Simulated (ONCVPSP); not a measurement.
# An ONCV potential for zinc, from input to tests

Do these settings give a usable potential? It is generated, then checked for transferability, scattering, ghosts and hardness.

Program: ONCVPSP 4.0.1. Reference atom: PBE, scalar-relativistic, spherical and spin-unpolarised. All values are calculated.

### Step 1. Settings

Typed settings, in words:

| Item | Value |
| --- | --- |
| element | zinc (Zn, Z = 30) |
| type | optimised norm-conserving Vanderbilt (ONCV) |
| frozen core | [Ar] |
| valence charge | 12 |
| reference configuration | 3d10 4s0.5 (charge +1.5) |
| partial waves | 4s: rc 1.70 bohr, ncon 4, nbas 8, qcut 3.6 1/bohr, 2 projectors, debl 3.4 Ha; p scattering state at 0.16 Ha: rc 1.60 bohr, ncon 3, nbas 7, qcut 4.5 1/bohr, 2 projectors, debl 1.1 Ha; 3d: rc 0.90 bohr, ncon 5, nbas 9, qcut 19.8 1/bohr, 2 projectors, debl 3.5 Ha |
| local potential | polynomial inside 0.80 bohr (lpopt 5, dvloc0 0 Ha) |
| core correction | Teter function, fcfact 3.25, rcfact 1.35 |

The nodes and maxima of the atom's own shells, from an earlier all-electron run, set the scale for the radii.

All-electron outer shells of the reference configuration (PBE, scalar-relativistic, ld1.x):

```
shell  level (eV)  outermost node (bohr)  outermost maximum (bohr)
   3p      -98.52                   0.25                      0.59
   3d      -25.14                      –                      0.57
   4s      -18.41                   0.84                      1.94
   4p      -11.62                   0.91                      2.40
```

### Step 2. Generation

Zn.dat reads:

```
# ATOM AND REFERENCE CONFIGURATION
# atsym  z   nc   nv     iexc    psfile
  Zn 30.00    5    2        4      upf
#
#   n    l    f
    1    0    2.00
    2    0    2.00
    2    1    6.00
    3    0    2.00
    3    1    6.00
    3    2   10.00
    4    0    0.50
#
# PSEUDOPOTENTIAL AND OPTIMIZATION
# lmax
    2
#
#   l,   rc,      ep,       ncon, nbas, qcut
    0    1.70    0.00    4    8    3.60
    1    1.60    0.16    3    7    4.50
    2    0.90    0.00    5    9   19.80
#
# LOCAL POTENTIAL
# lloc, lpopt,  rc(5),   dvloc0
    4    5    0.80    0.00
#
# VANDERBILT-KLEINMAN-BYLANDER PROJECTORs
# l, nproj, debl
    0    2    3.40
    1    2    1.10
    2    2    3.50
#
# MODEL CORE CHARGE
# icmod, fcfact, rcfact
    3    3.25    1.35
#
# LOG DERIVATIVE ANALYSIS
# epsh1, epsh2, depsh
   -2.00    5.00    0.02
#
# OUTPUT GRID
# rlmax, drl
    6.00    0.01
#
# TEST CONFIGURATIONS
# ncnf
    4
# nvcnf
#   n    l    f
    2
    3    2   10.00
    4    0    2.00
#
    2
    3    2   10.00
    4    0    1.00
#
    2
    3    2   10.00
    4    0    0.00
#
    2
    3    2    9.00
    4    0    0.00
#
```

On the command line:

```
$ oncvpsp.x < Zn.dat > Zn.out
```

Output in Zn.out (without the consistency checks and plot data):

```text
ONCVPSP  (Optimized Norm-Conservinng Vanderbilt PSeudopotential)
scalar-relativistic version 4.0.1

#   n    l    f        energy (Ha)
    1    0    2.00    -3.5062272E+02
    2    0    2.00    -4.3113448E+01
    2    1    6.00    -3.7443940E+01
    3    0    2.00    -5.3041628E+00
    3    1    6.00    -3.6207029E+00
    3    2   10.00    -9.2404715E-01
    4    0    0.50    -6.7646687E-01

Reference configufation results
  iterations    28
  all-electron total energy (Ha)   -1.79535802D+03

Begin loop to  construct optimized pseudo wave functions
and semi-local pseudopoentials for all angular momenta

   Wellstate for l =  0  n =  6
     eigenvalue =   2.7235
     asymptotic potential =   3.2235
     half-point radius =  3.0438

Calculating optimized projector #   1

 for l=   0

    Fraction of norm inside rc  0.241892
    Optimizing pswf for qcut=   3.59 a_B^-1,  ecut=   6.46 Ha
    Residual kinetic energy error=  1.17D-03 Ha

    Energy error per electron        Cutoff
         Ha          eV             Ha
         0.01000     0.27211        4.44
         0.00100     0.02721        6.80
         0.00010     0.00272       19.53
         0.00001     0.00027       44.57

Calculating optimized projector #   2

 for l=   0

    Fraction of norm inside rc  0.083338
    Optimizing pswf for qcut=   3.59 a_B^-1,  ecut=   6.46 Ha
    Residual kinetic energy error=  4.78D-02 Ha

    Energy error per electron        Cutoff
         Ha          eV             Ha
         0.01000     0.27211        9.12
         0.00100     0.02721       29.37
         0.00010     0.00272       77.67
         0.00001     0.00027       90.45

   Wellstate for l =  1  n =  5
     eigenvalue =   0.1600
     asymptotic potential =   0.6600
     half-point radius =  5.2805

   Wellstate for l =  1  n =  5
     eigenvalue =   1.2600
     asymptotic potential =   1.7600
     half-point radius =  2.8500

Calculating optimized projector #   1

 for l=   1

    Fraction of norm inside rc  0.074184
    Optimizing pswf for qcut=   4.50 a_B^-1,  ecut=  10.11 Ha
    Residual kinetic energy error=  1.04D-04 Ha

    Energy error per electron        Cutoff
         Ha          eV             Ha
         0.01000     0.27211        1.99
         0.00100     0.02721        6.56
         0.00010     0.00272       11.29
         0.00001     0.00027       71.52

Calculating optimized projector #   2

 for l=   1

    Fraction of norm inside rc  0.131852
    Optimizing pswf for qcut=   4.50 a_B^-1,  ecut=  10.11 Ha
    Residual kinetic energy error=  7.68D-03 Ha

    Energy error per electron        Cutoff
         Ha          eV             Ha
         0.01000     0.27211        7.54
         0.00100     0.02721       67.57
         0.00010     0.00272      107.72

   Wellstate for l =  2  n =  5
     eigenvalue =   2.5760
     asymptotic potential =   3.0760
     half-point radius =  2.4930

Calculating optimized projector #   1

 for l=   2

    Fraction of norm inside rc  0.612294
    Optimizing pswf for qcut=  19.82 a_B^-1,  ecut= 196.46 Ha
    Residual kinetic energy error=  3.32D-07 Ha

    Energy error per electron        Cutoff
         Ha          eV             Ha
         0.01000     0.27211      117.74
         0.00100     0.02721      142.24
         0.00010     0.00272      161.90
         0.00001     0.00027      176.83

Calculating optimized projector #   2

 for l=   2

    Fraction of norm inside rc  0.041546
    Optimizing pswf for qcut=  19.82 a_B^-1,  ecut= 196.46 Ha
    Residual kinetic energy error=  3.83D-07 Ha

    Energy error per electron        Cutoff
         Ha          eV             Ha
         0.01000     0.27211      100.10
         0.00100     0.02721      130.62
         0.00010     0.00272      155.54
         0.00001     0.00027      174.04

Construct Vanderbilt / Kleinmman-Bylander projectors

B matrix Hermiticity error, ll=   0
   1   2   -1.7164E-04

  Orthonormal projector coefficients  1.2696E+01  1.2945E+00

B matrix Hermiticity error, ll=   1
   1   2   -3.9325E-05

  Orthonormal projector coefficients  2.0570E+01  3.5271E+00

B matrix Hermiticity error, ll=   2
   1   2   -4.0793E-04

  Orthonormal projector coefficients -2.3655E+01 -5.5888E+00

Model core correction analysis
  based on d2Exc/dn_idn_j

d2excae - all-electron derivatives

   -2.829814D-02   -9.126143D-03
   -9.126198D-03   -4.749921D-02

d2excps - pseudofunction derivatives with no core correction

   -4.589713D-02   -1.009394D-02
   -1.009235D-02   -5.154405D-02

rms 2nd derivative error    9.054767E-03

rmatch, rhocmatch    0.8398   12.0338

Teter function model core charge with specified parameters

d2excps - pseudofunction derivatives with core correction

   -3.623543D-02   -9.625695D-03
   -9.624444D-03   -5.066478D-02

rms 2nd derivative error    4.287165E-03

Pseudoatom total energy  -62.775098

Diagnostic tests using Vanderbilt-Kleinman-Bylander pseudopotentials
  1 or more projectors used as specified by nproj input data

   l    rcore       rmatch      e in        delta e   norm test  slope test

   0   1.7012008   1.7528529  -0.6764669  -0.0000007   1.0000334   1.0000195
   0   1.7012008   1.7528529   2.7235331   0.0000017   1.0002724   1.0002724

   1   1.6024178   1.6510707   0.1600000  -0.0003028   0.9997545   0.9997545
   1   1.6024178   1.6510707   1.2600000   0.0007075   0.9992321   0.9992321

   2   0.9023388   0.9297357  -0.9240471  -0.0000088   1.0001632   1.0001631
   2   0.9023388   0.9297357   2.5759528  -0.0000162   1.0004905   1.0004905

 Testing for bound ghosts
   n   l    E NL Schr. Eq   E Basis Diag.   E Cutoff

       0                       -4.320667     89.83  WARNING - GHOST(-)
   1   0       -0.676468       -0.666318     89.83

   2   1       -0.427491       -0.375126     85.65

   3   2       -0.924056       -0.902712    543.90

 Testing for highly-localized positive-energy ghosts
       l    <radius>/rc     E Basis Diag.   E Cutoff

       1        0.340130        1.476966     85.65  WARNING - GHOST(+)

Test configuration 0

   n   l     f        eae           eps        diff
   1   0  2.0000 -350.62272077
   2   0  2.0000  -43.11344750
   2   1  6.0000  -37.44393953
   3   0  2.0000   -5.30416276
   3   1  6.0000   -3.62070291
   3   2 10.0000   -0.92404715   -0.92405594   -8.79D-06
   4   0  0.5000   -0.67646687   -0.67646752   -6.52D-07

    Total energies and differences
      AE_ref= -1.79535802D+03  AE_tst= -1.79535802D+03  dif=  0.00D+00
      PS_ref= -6.27750984D+01  PS_tst= -6.27750984D+01  dif=  2.56D-13
      PSP excitation error= -2.56D-13

Test configuration 1

   n   l     f        eae           eps        diff
   1   0  2.0000 -350.06445616
   2   0  2.0000  -42.56792348
   2   1  6.0000  -36.89736575
   3   0  2.0000   -4.74920109
   3   1  6.0000   -3.06498485
   3   2 10.0000   -0.37265387   -0.37644425   -3.79D-03
   4   0  2.0000   -0.21971926   -0.21998678   -2.68D-04

    Total energies and differences
      AE_ref= -1.79535802D+03  AE_tst= -1.79601874D+03  dif= -6.61D-01
      PS_ref= -6.27750984D+01  PS_tst= -6.34363611D+01  dif= -6.61D-01
      PSP excitation error=  5.39D-04

Test configuration 2

   n   l     f        eae           eps        diff
   1   0  2.0000 -350.42135238
   2   0  2.0000  -42.91734076
   2   1  6.0000  -37.24740084
   3   0  2.0000   -5.10449800
   3   1  6.0000   -3.42081080
   3   2 10.0000   -0.72618666   -0.72795448   -1.77D-03
   4   0  1.0000   -0.51441851   -0.51478180   -3.63D-04

    Total energies and differences
      AE_ref= -1.79535802D+03  AE_tst= -1.79565534D+03  dif= -2.97D-01
      PS_ref= -6.27750984D+01  PS_tst= -6.30725618D+01  dif= -2.97D-01
      PSP excitation error=  1.41D-04

Test configuration 3

   n   l     f        eae           eps        diff
   1   0  2.0000 -350.83756540
   2   0  2.0000  -43.32207430
   2   1  6.0000  -37.65307431
   3   0  2.0000   -5.51656336
   3   1  6.0000   -3.83325218
   3   2 10.0000   -1.13393886   -1.13155011    2.39D-03

    Total energies and differences
      AE_ref= -1.79535802D+03  AE_tst= -1.79497759D+03  dif=  3.80D-01
      PS_ref= -6.27750984D+01  PS_tst= -6.23948175D+01  dif=  3.80D-01
      PSP excitation error=  1.49D-04

Test configuration 4

   n   l     f        eae           eps        diff
   1   0  2.0000 -351.62881192
   2   0  2.0000  -44.13272502
   2   1  6.0000  -38.46184034
   3   0  2.0000   -6.28704514
   3   1  6.0000   -4.59603184
   3   2  9.0000   -1.86385530   -1.87342335   -9.57D-03

    Total energies and differences
      AE_ref= -1.79535802D+03  AE_tst= -1.79348800D+03  dif=  1.87D+00
      PS_ref= -6.27750984D+01  PS_tst= -6.09027163D+01  dif=  1.87D+00
      PSP excitation error= -2.36D-03
```

Wall time 4.2 s (1 thread, shared host).

Partial waves on a coarse radial grid (AE all-electron, PS pseudo):

| r (bohr) | 4s AE | 4s PS | 3d AE | 3d PS |
| --- | --- | --- | --- | --- |
| 0.085 | 0.0769 | 0.0070 | 0.0863 | 0.0296 |
| 0.170 | 0.1913 | 0.0152 | 0.3447 | 0.1976 |
| 0.255 | 0.0353 | 0.0260 | 0.6251 | 0.5027 |
| 0.340 | -0.1619 | 0.0407 | 0.8403 | 0.8170 |
| 0.425 | -0.2889 | 0.0604 | 0.9727 | 1.0181 |
| 0.510 | -0.3268 | 0.0859 | 1.0333 | 1.0837 |
| 0.595 | -0.2928 | 0.1176 | 1.0411 | 1.0665 |
| 0.680 | -0.2120 | 0.1552 | 1.0147 | 1.0211 |
| 0.765 | -0.1059 | 0.1978 | 0.9682 | 0.9686 |
| 0.850 | 0.0099 | 0.2449 | 0.9112 | 0.9111 |
| 0.935 | 0.1255 | 0.2957 | 0.8500 | 0.8498 |
| 1.020 | 0.2345 | 0.3493 | 0.7880 | 0.7879 |
| 1.105 | 0.3335 | 0.4050 | 0.7276 | 0.7275 |
| 1.190 | 0.4208 | 0.4611 | 0.6700 | 0.6698 |
| 1.275 | 0.4960 | 0.5160 | 0.6156 | 0.6155 |
| 1.360 | 0.5591 | 0.5674 | 0.5649 | 0.5648 |
| 1.445 | 0.6107 | 0.6133 | 0.5178 | 0.5177 |
| 1.530 | 0.6516 | 0.6521 | 0.4743 | 0.4742 |
| 1.615 | 0.6828 | 0.6828 | 0.4341 | 0.4340 |
| 1.700 | 0.7052 | 0.7052 | 0.3971 | 0.3970 |
| 1.785 | 0.7198 | 0.7198 | 0.3631 | 0.3630 |
| 1.870 | 0.7275 | 0.7275 | 0.3319 | 0.3318 |
| 1.955 | 0.7292 | 0.7292 | 0.3032 | 0.3031 |
| 2.040 | 0.7257 | 0.7257 | 0.2769 | 0.2768 |
| 2.125 | 0.7178 | 0.7178 | 0.2528 | 0.2527 |
| 2.210 | 0.7062 | 0.7062 | 0.2307 | 0.2306 |

Densities times 4π (e/bohr³); a dash where the program caps the true core:

| r (bohr) | pseudo valence | true core | model core |
| --- | --- | --- | --- |
| 0.085 | 1.214 | – | 38.42 |
| 0.255 | 38.86 | – | 33.3 |
| 0.425 | 57.4 | 63.64 | 24.93 |
| 0.595 | 32.16 | 38.64 | 15.97 |
| 0.765 | 16.07 | 17.91 | 8.623 |
| 0.935 | 8.313 | 7.073 | 3.827 |
| 1.105 | 4.403 | 2.627 | 1.337 |
| 1.275 | 2.413 | 0.9549 | 0.3383 |
| 1.445 | 1.374 | 0.3452 | 0.05069 |
| 1.615 | 0.8118 | 0.1252 | 0.001931 |
| 1.785 | 0.495 | 0.04561 | 0.0004668 |
| 1.955 | 0.31 | 0.01675 | 0.0007021 |
| 2.125 | 0.1985 | 0.006186 | 0.0001326 |

### Step 3. The configuration tests of the same run

Energies count from the reference configuration 3d10 4s0.5; the error is all-electron less pseudo.

| valence configuration | charge | ΔE all-electron (eV) | error AE − PS (meV) |
| --- | --- | --- | --- |
| 3d10 4s2 | 0 | -17.979 | +15 |
| 3d10 4s1 | +1 | -8.091 | +3.8 |
| 3d10 4s0 | +2 | 10.352 | +4.1 |
| 3d9 4s0 | +3 | 50.886 | -64 |

### Step 4. Logarithmic derivatives

Taken from the files of the generation run. The phase is arctan(r·R′/R) of the radial function R, unwrapped, with energies in Ha. A pole is an energy at which the radial function vanishes at the test radius. The pseudo phase is shifted by a multiple of π to meet the all-electron one at the reference energy. Levels narrower than the energy grid can be missing from the poles. The last column is the largest difference on the grid between −0.5 and +0.5 Ha.

```tsv
channel	radius (bohr)	reference (Ha)	poles AE	poles PS	window around the reference with phases within 0.05 rad (Ha)	largest difference near zero (rad)
s	1.72	-0.68	2.56	2.56	the whole range	0.001
p	1.62	0.16	4.24	1.43, 4.50	below 1.4	0.005
d	0.91	-0.92	1.87	1.87	the whole range	0.000
```

Phases (rad) along the scan:

| E (Ha) | p AE | p PS | s AE | s PS |
| --- | --- | --- | --- | --- |
| -1.98 | 1.139 | 1.104 | 0.898 | 0.894 |
| -1.62 | 1.056 | 1.029 | 0.694 | 0.692 |
| -1.26 | 0.941 | 0.921 | 0.349 | 0.348 |
| -0.90 | 0.769 | 0.756 | -0.163 | -0.164 |
| -0.54 | 0.499 | 0.491 | -0.659 | -0.659 |
| -0.18 | 0.089 | 0.087 | -0.982 | -0.983 |
| 0.18 | -0.390 | -0.390 | -1.173 | -1.174 |
| 0.54 | -0.770 | -0.771 | -1.294 | -1.294 |
| 0.90 | -1.015 | -1.015 | -1.375 | -1.376 |
| 1.26 | -1.170 | -1.170 | -1.435 | -1.436 |
| 1.62 | -1.274 | -4.412 | -1.482 | -1.482 |
| 1.98 | -1.347 | -4.485 | -1.520 | -1.520 |
| 2.34 | -1.403 | -4.539 | -1.553 | -1.553 |
| 2.70 | -1.446 | -4.581 | -1.582 | -1.582 |
| 3.06 | -1.482 | -4.615 | -1.611 | -1.611 |
| 3.42 | -1.513 | -4.644 | -1.639 | -1.640 |
| 3.78 | -1.540 | -4.668 | -1.669 | -1.670 |
| 4.14 | -1.564 | -4.691 | -1.701 | -1.706 |
| 4.50 | -1.588 | -4.712 | -1.740 | -1.751 |
| 4.86 | -1.610 | -4.733 | -1.788 | -1.814 |

### Step 5. Plane-wave cutoff and ghosts

Read off the output, the cutoffs (Ha) at which the residual kinetic energy of the hardest occupied pseudo-wave falls to 1 and 0.1 mHa per electron: 142 Ha and 162 Ha.

The program's own ghost test: GHOST(-) flagged for s at -117.6 eV; GHOST(+) flagged for p at 40.2 eV.

Cutoff (Ha) at which the first wave of each channel reaches a given error (Ha per electron):

| error | s | p | d |
| --- | --- | --- | --- |
| 1.0e-02 | 4.4 | 2.0 | 117.7 |
| 3.2e-03 | 5.5 | 4.8 | 130.2 |
| 1.0e-03 | 6.8 | 6.6 | 142.2 |
| 3.2e-04 | 11.2 | 8.0 | 152.6 |
| 1.0e-04 | 19.5 | 11.3 | 161.9 |
| 3.2e-05 | 28.9 | 57.1 | 170.0 |
| 1.0e-05 | 44.6 | 71.5 | 176.8 |

### Step 6. Summary of results

| quantity | value |
| --- | --- |
| cutoffs for 1 and 0.1 mHa per electron, occupied waves | 142 Ha and 162 Ha |
| bound ghosts | s at -117.57 eV |
| GHOST(+) flags | p at 40 eV |
| largest test error (AE − PS) | -64 meV, for 3d9 4s0 |
| largest phase difference near zero energy, channels read | 0.005 rad |
| rms error of d²Exc/dn², without and with the model core | 9.05 and 4.29 mHa |

It has a bound ghost (s), a state that the atom doesn't have, and that rules the file out. The worst unpolarised test, 3d9 4s0, is off by 64 meV on 50.9 eV; by total energies transferability rates as fair. That test lies far up in energy; among those under 40 eV, nearer to bonding, the largest error is 15 meV. It counts as very hard, with 142 Ha needed at the looser tolerance. At the looser tolerance the 3d wave is the slowest; 4s needs 7 Ha. Near zero energy the phases of the channels with partial waves agree within 0.005 rad. The program also flags highly localised states, GHOST(+) (p). These are tests on the free atom; a crystal test is still owed.
